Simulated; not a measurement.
**In2PtSe2: a trial structure relaxed**

The task: take a trial cell of In2PtSe2 to zero force and stress.

Computed with an electronic-structure code (DFT PBE, scalar-relativistic, plane waves, PAW, unless a step's input says otherwise).

### Step 1. Starting point

The structure is tetragonal, space group P4mm (No. 99). The conventional cell has a = 5.208 Å, b = 5.208 Å, c = 5.362 Å, α = 90.00°, β = 90.00°, γ = 90.00°. In (site symmetry 2mm) is surrounded by 1 Se at 2.20 Å. Around Pt (site symmetry 4mm) lie 4 Se at 2.79 Å. Se (site symmetry 2mm) is surrounded by 1 In at 2.20 Å and 2 Pt at 2.79 Å.

Coordinates:

```
CELL_PARAMETERS angstrom
5.20765 0.00000 0.00000
0.00000 5.20765 0.00000
0.00000 0.00000 5.36222
ATOMIC_POSITIONS crystal
In 0.50000 0.00000 0.56008
In 0.00000 0.50000 0.56008
Pt 0.00000 0.00000 0.96131
Se 0.50000 0.00000 0.14967
Se 0.00000 0.50000 0.14967
```

A structure generator made this guess: random cell by space group and Wyckoff sites (P4mm, No. 99). Lengths come from tabulated atomic sizes and are only a guess.

### Step 2. Probe: one point on a coarse mesh

File input.yaml:

```yaml
crystal:
  lattice:
    - [5.20765491, 0.0, 0.0]
    - [0.0, 5.20765491, 0.0]
    - [0.0, 0.0, 5.36221973]
  atoms:
    - { symbol: In, position: [0.5, 0.0, 0.56007536] }
    - { symbol: In, position: [0.0, 0.5, 0.56007536] }
    - { symbol: Pt, position: [0.0, 0.0, 0.96130659] }
    - { symbol: Se, position: [0.5, 0.0, 0.1496676] }
    - { symbol: Se, position: [0.0, 0.5, 0.1496676] }
basis:
  ecutwfc: 420
kpoints:
  mp_grid: { grid: [4, 4, 4] }
hamiltonian:
  xc: pbe
scf:
  occupations: { method: gaussian, width: 0.1 }
  lower_state_search: "off"
output:
  forces: true
  stress: true
  eigenvalues: true
```

Run with:

```
$ dft run input.yaml --threads 1 --pin off --max-ram 2560MiB --backend cpu --events-out ev --progress --plain --runs-dir out
```

The program printed, cut to the lines that bear on the results:

```text
[...]
SCF converged after 7 iterations
Free energy (F): -34653.982366 eV
[...]
E sigma→0 (E₀):  -34653.976802 eV
Entropy (-TS):   -0.011128 eV (-2.226 meV/atom)
Fermi energy:    7.844484 eV
[...]
--- Forces (eV/Å), atoms counted from 1 ---
  atom   1  In     0.00000000    -0.00000000     6.41383435
  atom   2  In     0.00000000     0.00000000     6.41383435
  atom   3  Pt    -0.00000000    -0.00000000    -0.03294565
  atom   4  Se    -0.00000000    -0.00000000    -6.39738282
  atom   5  Se    -0.00000000     0.00000000    -6.39738282
[...]
--- Stress (GPa, compression-positive) ---
       -4.952070      -0.000000       0.000000
       -0.000000      -4.952070      -0.000000
        0.000000      -0.000000      23.570176
  P = ⅓ Tr σ = 4.5553 GPa (45.553 kbar)
--- Band table (eV; the first three rows and the last of 18) ---
[...]
```

Run time: 10 s. Hardware: 1 thread of Arm Neoverse V1, shared host; peak memory 0.4 GiB.

The probe gives pressure 4.6 GPa, largest force 6.41 eV/Å, gap on this mesh none (metal). A guess like this is first relaxed loosely on the coarse mesh.

### Step 3. Spin check on a coarse mesh

input.yaml: that of step 2 with these lines changed.

```diff
@@ -8,3 +8,3 @@
     - { symbol: In, position: [0.0, 0.5, 0.56007536] }
-    - { symbol: Pt, position: [0.0, 0.0, 0.96130659] }
+    - { symbol: Pt, position: [0.0, 0.0, 0.96130659], spin: 1.0 }
     - { symbol: Se, position: [0.5, 0.0, 0.1496676] }
@@ -24 +24,4 @@
   eigenvalues: true
+  populations: true
+magnetization:
+  spin_polarized: true
```

Run with:

```
$ dft run input.yaml --threads 1 --pin off --max-ram 2560MiB --backend cpu --events-out ev --progress --plain --runs-dir out
```

The program printed, cut to the lines that bear on the results:

```text
[...]
SCF converged after 16 iterations
Magnetization: 0.0000 μB (38.0000 up, 38.0000 down)
Absolute magnetization: 0.0000 μB (∫|ρ↑−ρ↓|, with the PAW one-centre terms)
Spin contamination: 0.0000 ħ² per cell (⟨S²⟩ above its minimum at these occupations)
[...]
       -0.000000      -4.951991      -0.000000
        0.000000      -0.000000      23.570105
  P = ⅓ Tr σ = 4.5554 GPa (45.554 kbar)
--- Band table (eV; the first three rows and the last of 36) ---
[...]
--- Löwdin populations: 5 sites ---
  site symbol       q [e]    m [muB]
     0     In     12.8920     0.0000
     1     In     12.8920     0.0000
     2     Pt     17.7157     0.0000
     3     Se     16.1387     0.0000
     4     Se     16.1387     0.0000
  spilling = 0.002933 (of n_electrons = 76.000000)
```

It took 41 s on 1 thread of Arm Neoverse V1, shared host; peak memory 0.47 GiB.

Site by site:

| atom | Löwdin electrons |
| --- | --- |
| In1 | 12.89 |
| In2 | 12.89 |
| Pt3 | 17.72 |
| Se4 | 16.14 |
| Se5 | 16.14 |

The Löwdin counts miss 0.22 of the 76 electrons, which the atomic orbitals do not span, so they are no charges.

The same cell is solved with trial moments on Pt. The largest site moment that stays is 0.00 μB and the cell's total 0.00 μB. The workflow keeps spin only above 0.25 μB on a site, so the next run goes without spin.

[end of part 1 of 3]
